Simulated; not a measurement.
# GeO (SMILES [O]=[Ge]) at BHLYP/cc-pVTZ

Aim: the electronic atomisation energy of GeO at BHLYP/cc-pVTZ, from 3 runs. 

Program for the calculation: unnamed code.

34 further runs of the same task are left out: 34 set aside as unsound or not needed.

## Step 1: Starting point

GeO has 2 atoms, charge 0, and is taken as a singlet. SMILES: `[O]=[Ge]`. The coordinates come from a PBE0-D4/def2-TZVP relaxation.

Bond lengths: O1–Ge2 1.623 Å.

## Step 2: The energy at BHLYP/cc-pVTZ

File run.yaml:

```yaml
crystal:
  periodic: [false, false, false]
  atoms:
    - {symbol: O, position_ang: [-0.000000, -0.000000, -0.023040]}
    - {symbol: Ge, position_ang: [0.000000, 0.000000, 1.599530]}
basis:
  gaussian: {orbitals: cc-pVTZ}
accuracy: high
hamiltonian: {xc: {name: BHLYP}}
output: {orbitals: {seedname: orbitals}}
```

Command:

```console
$ dft run run.yaml --threads 1 --pin off --max-ram 3480MiB --events-out events.jsonl --progress --plain --runs-dir runs
```

The program printed:

```text
Warning: RAYON_NUM_THREADS=1 ignored (pool sized by the plan → 1); use --threads N
Functional definition: BHLYP
  name "BHLYP"
  parameter a = 0.5
  exchange = (1 - a)*b88_x + a*exact_x
  correlation = lyp_c
981 factors; integrals over basis functions are off by at most 4.4e-9 eV
mean field evaluation 1: about -58557.0140 eV, gradient 6.5e1 eV
mean field evaluation 2: about -58483.2264 eV, gradient 1.7e2 eV
mean field evaluation 4: about -58565.2105 eV, gradient 1.4e0 eV
mean field evaluation 8: about -58565.2971 eV, gradient 2.8e-1 eV
mean field evaluation 16: about -58565.2973 eV, gradient 2.4e-5 eV
mean field -58565.29727663 eV, -2152.2349779320 hartree, gradient 9.9e-9 eV, S^2 0.000000; 0 other end points of the search recorded, 0 dependent functions left out
reference -58565.29729413 eV, -2152.2349785750 hartree; 20, 20 occupied and 53, 53 virtual orbitals, 981 factors
Total energy: -58565.29729413 eV, -2152.2349785750 hartree
```

Wall time 3.3 s (1 thread of Arm Neoverse V2, shared host); peak memory 0.15 GiB.

## Step 3: The Ge atom at the same level

File input.yaml:

```yaml
basis:
  gaussian:
    orbitals: cc-pVTZ
crystal:
  periodic: [false, false, false]
  atoms:
    - {symbol: Ge, position_ang: [0.000000, 0.000000, 0.000000]}
magnetization:
  spin_polarized: true
  initial_magnetization: 2
hamiltonian:
  xc: {name: BHLYP}
accuracy: high
```

Run the same way, it converges to -2076.94424 Eh (log not shown).

## Step 4: The O atom

File molecule.yaml:

```yaml
crystal:
  periodic: [false, false, false]
  atoms:
    - {symbol: O, position_ang: [0.000000, 0.000000, 0.000000]}
basis:
  gaussian:
    orbitals: cc-pVTZ
magnetization:
  spin_polarized: true
  initial_magnetization: 2
hamiltonian:
  xc: {name: BHLYP}
accuracy: high
```

Run the same way, it converges to -75.07293 Eh (log not shown).

## Step 5: Outcome

At BHLYP/cc-pVTZ:

```
                     quantity           value
       molecule: total energy  -2152.23498 Eh
        molecule: HOMO energy        -9.71 eV
        molecule: LUMO energy        -1.20 eV
      molecule: HOMO–LUMO gap         8.51 eV
        Ge atom: total energy  -2076.94424 Eh
                Ge atom: ⟨S²⟩           2.004
         O atom: total energy    -75.07293 Eh
                 O atom: ⟨S²⟩           2.004
electronic atomisation energy        5.927 eV
```

**Reading.** Taking the molecule apart into free atoms costs 5.93 eV (572 kJ/mol), before zero-point energy and without spin-orbit coupling.
